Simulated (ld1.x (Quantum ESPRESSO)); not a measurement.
# Phosphorus: generating and testing a PAW potential

Do these settings give a usable potential? It is generated, then checked for transferability, scattering, ghosts and hardness.

The numbers are computed with ld1.x (Quantum ESPRESSO) 7.5 (BLYP, scalar-relativistic, spin-unpolarised reference atom).

### Step 1. Settings

Typed settings, in words:

| Quantity | Value |
| --- | --- |
| element | phosphorus (P, Z = 15) |
| type | PAW |
| frozen core | [He] |
| valence charge | 13 |
| reference configuration | 2s2 2p6 3s2 3p1.5 (charge +1.5) |
| partial waves | 2s (bound): rcut 0.85, rcutus 1.10 bohr; 3s (bound): rcut 0.85, rcutus 1.10 bohr; 2p (bound): rcut 0.70, rcutus 0.80 bohr; 3p (bound): rcut 0.70, rcutus 0.80 bohr; 3d channel at -0.05 Ry: rcut 0.70, rcutus 0.80 bohr; 3d channel at 2.45 Ry: rcut 0.70, rcutus 0.80 bohr |
| local potential | all-electron potential smoothed inside 0.70 bohr (lloc = -1) |
| core correction | not asked for |
| augmentation charge | PSQ, inside the norm-conserving radii |

### Step 2. Generation

P.in reads:

```
 &input
   title='P', zed=15., rel=1, dft='BLYP', iswitch=3,
   config='[Ne] 3s2 3p1.5 3d-2',
   nld=3, rlderiv=1.20, eminld=-16.0, emaxld=5.0, deld=0.04
 /
 &inputp
   pseudotype=3, lpaw=.true., tm=.true., lloc=-1, rcloc=0.70,
   nlcc=.false.,
   which_augfun='PSQ', rmatch_augfun_nc=.true.,
   file_pseudopw='P.UPF', file_wfcaegen='ae.wfc', file_wfcncgen='nc.wfc', file_beta='beta', file_chi='chi', file_wfcusgen='us.wfc'
 /
6
2S  1  0   2.00   0.00  0.85  1.10  0.0
3S  2  0   2.00   0.00  0.85  1.10  0.0
2P  2  1   6.00   0.00  0.70  0.80  0.0
3P  3  1   1.50   0.00  0.70  0.80  0.0
3D  3  2  -2.00  -0.05  0.70  0.80  0.0
3D  3  2  -2.00   2.45  0.70  0.80  0.0
 &test
   configts(1)='2s2 2p6 3s2 3p1.5'
 /
```

Started as:

```bash
$ ld1.x < P.in > P.out
```

Output in P.out (without the banner and most projector matrices):

```text
     Program LD1 v.7.5
     --------------------------- All-electron run ----------------------------

     P
     scalar relativistic calculation

     atomic number is 15.00
     dft =BLYP   lsd =0 sic =0 latt =0  beta=0.20 tr2=1.0E-14
     Exchange-correlation= BLYP
                           (   1   3   1   3   0   0   0)
     mesh =1147 r(mesh) = 101.18493 a.u. xmin = -7.00 dx = 0.01250
     1 Ry =  13.60569312 eV, c = 137.03599908

     n l     nl                  e(Ry)          e(Ha)          e(eV)
     1 0     1S 1( 2.00)      -154.5512       -77.2756     -2102.7755
     2 0     2S 1( 2.00)       -14.0114        -7.0057      -190.6342
     2 1     2P 1( 6.00)       -10.3916        -5.1958      -141.3849
     3 0     3S 1( 2.00)        -2.0829        -1.0414       -28.3392
     3 1     3P 1( 1.50)        -1.3937        -0.6969       -18.9624

     final scf error:  4.8E-15 reached in  26 iterations

     Etot =    -682.844400 Ry,    -341.422200 Ha,   -9290.571351 eV

     Ekin =     685.076616 Ry,     342.538308 Ha,    9320.942200 eV
     Encl =   -1612.576577 Ry,    -806.288289 Ha,  -21940.222049 eV
     Eh   =     290.143258 Ry,     145.071629 Ha,    3947.600131 eV
     Exc  =     -45.487696 Ry,     -22.743848 Ha,    -618.891634 eV

     normalization and overlap integrals

     s(1S/1S) =  1.000000  <r> =   0.1036  <r2> =    0.0144  r(max) =   0.0675
     s(2S/2S) =  1.000000  <r> =   0.5199  <r2> =    0.3223  r(max) =   0.4187
     s(2P/2P) =  1.000000  <r> =   0.4848  <r2> =    0.2951  r(max) =   0.3515
     s(3S/3S) =  1.000000  <r> =   1.7783  <r2> =    3.6435  r(max) =   1.5173
     s(3P/3P) =  1.000000  <r> =   2.0529  <r2> =    4.9323  r(max) =   1.6980

     ------------------------ End of All-electron run ------------------------

     --------------------- Generating PAW atomic setup --------------------

      Generating local potential from pseudized AE potential:
      Matching radius rcloc =   0.7000

      Local pseudo, rcloc= 0.699 Estimated cut-off energy=    48.04 Ry

      Computing core charge for PAW:

       r > 0.14 : true rho core
       r < 0.14 : rho core = a sin(br)/r    a=  86.37  b=  17.22

      Integrated core pseudo-charge :   1.18
      Wfc-us  2S rcutus= 1.096  Estimated cut-off energy=    46.16 Ry
      Wfc-us  3S rcutus= 1.096  Estimated cut-off energy=    97.69 Ry
      Wfc-us  2P rcutus= 0.792  Estimated cut-off energy=   130.45 Ry
      Wfc-us  3P rcutus= 0.792  Estimated cut-off energy=   247.33 Ry
      Wfc-us  3D rcutus= 0.792  Estimated cut-off energy=   167.28 Ry
      Wfc-us  3D rcutus= 0.792  Estimated cut-off energy=   170.29 Ry

     Required augmentation: PSQ   radius:    1.100000

     Q pseudized with Bessel functions
     Expected ecutrho=     830.6104 due to l1=  2   l2=  2

     Estimated PAW energy = -268.334141 Ryd

     The PAW screened D coefficients
    -3.32082     6.29595     0.00000     0.00000     0.00000     0.00000
     6.29595     4.88744     0.00000     0.00000     0.00000     0.00000
     0.00000     0.00000    -8.32451    -1.69152     0.00000     0.00000
     0.00000     0.00000    -1.69152    -1.34814     0.00000     0.00000
     0.00000     0.00000     0.00000     0.00000    -0.18066    -0.19470
     0.00000     0.00000     0.00000     0.00000    -0.19470    -0.20706

     The PAW descreened D coefficients (US)
     6.58064    -0.21359     0.00000     0.00000     0.00000     0.00000
    -0.21359    -6.87826     0.00000     0.00000     0.00000     0.00000
     0.00000     0.00000     7.21667    -0.55945     0.00000     0.00000
     0.00000     0.00000    -0.55945    -2.36265     0.00000     0.00000
     0.00000     0.00000     0.00000     0.00000     0.04147     0.04699
     0.00000     0.00000     0.00000     0.00000     0.04699     0.05696

     ------------------- End of pseudopotential generation -------------------

     [... the all-electron block is printed once more ...]


     Computing logarithmic derivative in   1.20408
     Computing logarithmic derivative in   1.20408
     Computing the partial wave expansion
     R is outside the sphere for l=    0 j= 0.00
     R is outside the sphere for l=    0 j= 0.00
     R is outside the sphere for l=    1 j= 0.00
     R is outside the sphere for l=    1 j= 0.00
     R is outside the sphere for l=    2 j= 0.00
     R is outside the sphere for l=    2 j= 0.00

     ---------------------- Testing the pseudopotential ----------------------

     P
     scalar relativistic calculation

     atomic number is 15.00   valence charge is 13.00
     dft = SLA  LYP  B88  BLYP   lsd =0 sic =0 latt =0  beta=0.20 tr2=1.0E-14
     mesh =1147 r(mesh) = 101.18493 xmin = -7.00 dx = 0.01250

     n l     nl             e AE (Ry)        e PS (Ry)    De AE-PS (Ry)
     1 0     2S   1( 2.00)      -14.01136      -14.01105       -0.00030
     2 1     2P   1( 6.00)      -10.39160      -10.39129       -0.00031
     2 0     3S   1( 2.00)       -2.08289       -2.08286       -0.00003
     3 1     3P   1( 1.50)       -1.39371       -1.39364       -0.00007

     eps = 5.7E-15  iter = 10

     Etot =    -682.844400 Ry,    -341.422200 Ha,   -9290.571351 eV
     Etotps =  -268.334147 Ry,    -134.167074 Ha,   -3650.872060 eV

     Ekin =     256.996833 Ry,     128.498416 Ha,    3496.620043 eV
     Encl =    -640.140075 Ry,    -320.070038 Ha,   -8709.549418 eV
     Ehrt =     160.297291 Ry,      80.148646 Ha,    2180.955755 eV
     Ecxc =     -45.488196 Ry,     -22.744098 Ha,    -618.898440 eV

     ---------------------- End of pseudopotential test ----------------------
```

It took 1.4 s on 1 thread, shared host. (Generation and the later configuration tests together.)

Partial waves on a coarse radial grid (AE all-electron, PS pseudo):

```tsv
r (bohr)	3p AE	3p PS
0.055	-0.0642	-0.0325
0.110	-0.1732	-0.1210
0.165	-0.2660	-0.2412
0.220	-0.3242	-0.3610
0.275	-0.3464	-0.4496
0.330	-0.3374	-0.4862
0.385	-0.3038	-0.4646
0.440	-0.2524	-0.3934
0.495	-0.1887	-0.2905
0.550	-0.1174	-0.1766
0.605	-0.0420	-0.0681
0.660	0.0346	0.0272
0.715	0.1104	0.1096
0.770	0.1839	0.1839
0.825	0.2539	0.2539
0.880	0.3196	0.3196
0.935	0.3807	0.3807
0.990	0.4368	0.4368
1.045	0.4877	0.4877
1.100	0.5334	0.5334
1.155	0.5741	0.5741
1.210	0.6100	0.6100
1.265	0.6410	0.6410
1.320	0.6676	0.6676
1.375	0.6898	0.6898
1.430	0.7079	0.7079
```

### Step 3. Testing the new file in other configurations

P.test.in reads:

```
 &input
   title='P', zed=15., rel=1, dft='BLYP', iswitch=2,
   config='[Ne] 3s2 3p1.5 3d-2'
 /
 &test
   file_pseudo='P.UPF', nconf=8,
   configts(1)='2s2 2p6 3s2 3p1.5',
   configts(2)='2s2 2p6 3s2 3p3',
   configts(3)='2s2 2p6 3s2 3p2',
   configts(4)='2s2 2p6 3s2 3p1',
   configts(5)='2s2 2p6 3s1 3p3',
   configts(6)='2s2 2p5 3s2 3p3',
   configts(7)='2s2 2p6 3s0 3p5',
   configts(8)='2s2 2p6 3s1 3p4'
 /
```

Started as:

```bash
$ ld1.x < P.test.in > P.test.out
```

P.test.out, the pseudopotential blocks:

```text
     ---------------------- Testing the pseudopotential ----------------------

     P
     scalar relativistic calculation

     atomic number is 15.00   valence charge is 13.00
     dft =SLA  LYP  B88  BLYP   lsd =0 sic =0 latt =0  beta=0.20 tr2=1.0E-14
     mesh =1147 r(mesh) = 101.18493 xmin = -7.00 dx = 0.01250

     n l     nl             e AE (Ry)        e PS (Ry)    De AE-PS (Ry)
     1 0     2S   1( 2.00)      -14.01136      -14.01105       -0.00030
     2 1     2P   1( 6.00)      -10.39160      -10.39129       -0.00031
     2 0     3S   1( 2.00)       -2.08289       -2.08286       -0.00003
     3 1     3P   1( 1.50)       -1.39371       -1.39364       -0.00007

     eps = 7.1E-15  iter =  8

     Etot =    -682.844400 Ry,    -341.422200 Ha,   -9290.571351 eV
     Etotps =  -268.334148 Ry,    -134.167074 Ha,   -3650.872072 eV

     Ekin =     256.996833 Ry,     128.498416 Ha,    3496.620037 eV
     Encl =    -640.140076 Ry,    -320.070038 Ha,   -8709.549429 eV
     Ehrt =     160.297292 Ry,      80.148646 Ha,    2180.955761 eV
     Ecxc =     -45.488196 Ry,     -22.744098 Ha,    -618.898441 eV

     ---------------------- End of pseudopotential test ----------------------

     ---------------------- Testing the pseudopotential ----------------------

     P
     [...]
     n l     nl             e AE (Ry)        e PS (Ry)    De AE-PS (Ry)
     1 0     2S   1( 2.00)      -12.77529      -12.77535        0.00006
     2 1     2P   1( 6.00)       -9.15255       -9.15257        0.00001
     2 0     3S   1( 2.00)       -1.01668       -1.01669        0.00001
     3 1     3P   1( 3.00)       -0.39372       -0.39369       -0.00003

     eps = 5.7E-15  iter = 13

     Etot =    -684.154109 Ry,    -342.077055 Ha,   -9308.390856 eV
     Etotps =  -269.643858 Ry,    -134.821929 Ha,   -3668.691580 eV
     dEtot_ae =      -1.309709 Ry
     dEtot_ps =      -1.309710 Ry,   Delta E=       0.000000 Ry

     [...]
     ---------------------- End of pseudopotential test ----------------------

     ---------------------- Testing the pseudopotential ----------------------

     P
     [...]
     n l     nl             e AE (Ry)        e PS (Ry)    De AE-PS (Ry)
     1 0     2S   1( 2.00)      -13.55624      -13.55609       -0.00014
     2 1     2P   1( 6.00)       -9.93511       -9.93494       -0.00017
     2 0     3S   1( 2.00)       -1.70070       -1.70068       -0.00002
     3 1     3P   1( 2.00)       -1.03374       -1.03368       -0.00006

     eps = 1.9E-15  iter = 10

     Etot =    -683.450252 Ry,    -341.725126 Ha,   -9298.814393 eV
     Etotps =  -268.939999 Ry,    -134.469999 Ha,   -3659.115092 eV
     dEtot_ae =      -0.605852 Ry
     dEtot_ps =      -0.605851 Ry,   Delta E=      -0.000002 Ry

     [...]
     ---------------------- End of pseudopotential test ----------------------

     ---------------------- Testing the pseudopotential ----------------------

     P
     [...]
     n l     nl             e AE (Ry)        e PS (Ry)    De AE-PS (Ry)
     1 0     2S   1( 2.00)      -14.50491      -14.50440       -0.00050
     2 1     2P   1( 6.00)      -10.88694      -10.88646       -0.00049
     2 0     3S   1( 2.00)       -2.48697       -2.48693       -0.00004
     3 1     3P   1( 1.00)       -1.77592       -1.77582       -0.00009

     eps = 6.5E-15  iter =  9

     Etot =    -682.052906 Ry,    -341.026453 Ha,   -9279.802534 eV
     Etotps =  -267.542650 Ry,    -133.771325 Ha,   -3640.103188 eV
     dEtot_ae =       0.791493 Ry
     dEtot_ps =       0.791498 Ry,   Delta E=      -0.000005 Ry

     [...]
     ---------------------- End of pseudopotential test ----------------------

     ---------------------- Testing the pseudopotential ----------------------

     P
     [...]
     n l     nl             e AE (Ry)        e PS (Ry)    De AE-PS (Ry)
     1 0     2S   1( 2.00)      -13.66290      -13.66277       -0.00013
     2 1     2P   1( 6.00)      -10.04063      -10.04046       -0.00016
     2 0     3S   1( 1.00)       -1.75208       -1.75207       -0.00001
     3 1     3P   1( 3.00)       -1.07688       -1.07683       -0.00005

     eps = 4.4E-15  iter =  9

     Etot =    -682.779111 Ry,    -341.389555 Ha,   -9289.683049 eV
     Etotps =  -268.268803 Ry,    -134.134401 Ha,   -3649.983004 eV
     dEtot_ae =       0.065289 Ry
     dEtot_ps =       0.065345 Ry,   Delta E=      -0.000056 Ry

     [...]
     ---------------------- End of pseudopotential test ----------------------

     ---------------------- Testing the pseudopotential ----------------------

     P
     [...]
     n l     nl             e AE (Ry)        e PS (Ry)    De AE-PS (Ry)
     1 0     2S   1( 2.00)      -15.05396      -15.04229       -0.01167  !
     2 1     2P   1( 5.00)      -11.54078      -11.51947       -0.02132  !
     2 0     3S   1( 2.00)       -1.93169       -1.93031       -0.00138
     3 1     3P   1( 3.00)       -1.20851       -1.20840       -0.00011

     eps = 9.4E-15  iter = 22

     Etot =    -673.836444 Ry,    -336.918222 Ha,   -9168.011869 eV
     Etotps =  -259.334384 Ry,    -129.667192 Ha,   -3528.424042 eV
     dEtot_ae =       9.007956 Ry
     dEtot_ps =       8.999764 Ry,   Delta E=       0.008192 Ry

     [...]
     ---------------------- End of pseudopotential test ----------------------

     ---------------------- Testing the pseudopotential ----------------------

     P
     [...]
     n l     nl             e AE (Ry)        e PS (Ry)    De AE-PS (Ry)
     1 0     2S   1( 2.00)      -12.98829      -12.98835        0.00007
     2 1     2P   1( 6.00)       -9.36347       -9.36349        0.00003
     2 0     3S   1( 0.00)       -1.11629       -1.11631        0.00002
     3 1     3P   1( 5.00)       -0.47179       -0.47176       -0.00003

     eps = 8.7E-15  iter = 10

     Etot =    -682.885746 Ry,    -341.442873 Ha,   -9291.133894 eV
     Etotps =  -268.375381 Ry,    -134.187690 Ha,   -3651.433075 eV
     dEtot_ae =      -0.041346 Ry
     dEtot_ps =      -0.041233 Ry,   Delta E=      -0.000113 Ry

     [...]
     ---------------------- End of pseudopotential test ----------------------

     ---------------------- Testing the pseudopotential ----------------------

     P
     [...]
     n l     nl             e AE (Ry)        e PS (Ry)    De AE-PS (Ry)
     1 0     2S   1( 2.00)      -12.88519      -12.88530        0.00010
     2 1     2P   1( 6.00)       -9.26148       -9.26156        0.00008
     2 0     3S   1( 1.00)       -1.06873       -1.06874        0.00002
     3 1     3P   1( 4.00)       -0.43431       -0.43428       -0.00003

     eps = 3.0E-15  iter = 13

     Etot =    -683.525302 Ry,    -341.762651 Ha,   -9299.835494 eV
     Etotps =  -269.014994 Ry,    -134.507497 Ha,   -3660.135459 eV
     dEtot_ae =      -0.680902 Ry
     dEtot_ps =      -0.680846 Ry,   Delta E=      -0.000056 Ry

     [...]
     ---------------------- End of pseudopotential test ----------------------
```

Energies count from the reference configuration 2s2 2p6 3s2 3p1.5; the error is all-electron less pseudo.

```csv
valence configuration,charge,ΔE all-electron (eV),error AE − PS (meV)
2s2 2p6 3s2 3p3,0,-17.819,0.0
2s2 2p6 3s2 3p2,+1,-8.243,0.0
2s2 2p6 3s2 3p1,+2,10.769,-0.1
2s2 2p6 3s1 3p3,+1,0.888,-0.8
2s2 2p5 3s2 3p3,+1,122.559,+111
2s2 2p6 3s0 3p5,0,-0.563,-1.5
2s2 2p6 3s1 3p4,0,-9.264,-0.8
```

### Step 4. Scattering by logarithmic derivatives

Taken from the files of the generation run. The phase is arctan(r·u′/u) with u = r·R, unwrapped, with energies in Ry. A pole is an energy at which the radial function vanishes at the test radius. The pseudo phase is shifted by a multiple of π to meet the all-electron one at the reference energy. Levels narrower than the energy grid can be missing from the poles. Left out: s, where the overlap operator is not positive , so their phases aren't trusted. The last column is the largest difference on the grid between −1 and +1 Ry.

| channel | radius (bohr) | reference (Ry) | poles AE | poles PS | window around the reference with phases within 0.05 rad (Ry) | largest difference near zero (rad) |
| --- | --- | --- | --- | --- | --- | --- |
| p | 1.20 | -1.39 | -9.99 | -9.99 | the whole range | 0.000 |
| d | 1.20 | -0.05 | none | none | the whole range | 0.000 |

Phases (rad) along the scan:

```tsv
E (Ry)	d AE	d PS	p AE	p PS
-16.00	1.359	1.359	1.318	1.318
-15.04	1.352	1.352	1.302	1.302
-14.08	1.344	1.344	1.280	1.280
-13.12	1.335	1.335	1.247	1.247
-12.16	1.326	1.326	1.181	1.181
-11.20	1.315	1.315	0.916	0.916
-10.24	1.303	1.303	-1.431	-1.431
-9.28	1.289	1.289	-1.718	-1.718
-8.32	1.273	1.273	-1.793	-1.793
-7.36	1.254	1.254	-1.839	-1.839
-6.40	1.231	1.231	-1.878	-1.878
-5.44	1.202	1.202	-1.919	-1.919
-4.48	1.166	1.166	-1.966	-1.966
-3.52	1.119	1.119	-2.025	-2.024
-2.56	1.054	1.054	-2.102	-2.102
-1.60	0.961	0.961	-2.212	-2.212
-0.64	0.815	0.815	-2.379	-2.379
0.32	0.569	0.570	-2.647	-2.647
1.28	0.151	0.152	-3.059	-3.059
2.24	-0.405	-0.404	-3.546	-3.547
3.20	-0.853	-0.853	-3.933	-3.934
4.16	-1.121	-1.121	-4.179	-4.180
```

### Step 5. Plane-wave convergence, by spherical Bessel functions

A separate test, outside the generator: the pseudo-atom's Hamiltonian at the reference potential is diagonalised in spherical Bessel functions j_l(qr) that vanish at 20 bohr, with q² up to the cutoff.

No cutoffs are read. The overlap operator is not positive in s (lowest eigenvalue -0.183), so the test is not defined there. The ghost test is not conclusive.

### Step 6. Outcome

| quantity | value |
| --- | --- |
| cutoffs | not determined |
| bound ghosts | not determined |
| largest test error (AE − PS) | +111 meV, for 2s2 2p5 3s2 3p3 |
| largest phase difference near zero energy, channels read | 0.000 rad |
| lowest eigenvalue of the overlap (Bessel basis) | -0.183 (s) |
| density cutoff estimated by the generator | 831 Ry |

**Reading.** The overlap operator is not positive definite in s, so a plane-wave run would break down once the basis is large enough. The worst unpolarised test, 2s2 2p5 3s2 3p3, is off by 111 meV on 122.6 eV; by total energies transferability rates as fair for so large an energy. That test lies far up in energy; among those under 40 eV, nearer to bonding, the largest error is 1.5 meV. No cutoffs are read. Ghosts could not be judged. Near zero energy the phases of the channels with partial waves that could be evaluated agree within 0.001 rad. All of this concerns the isolated atom, not yet a solid.
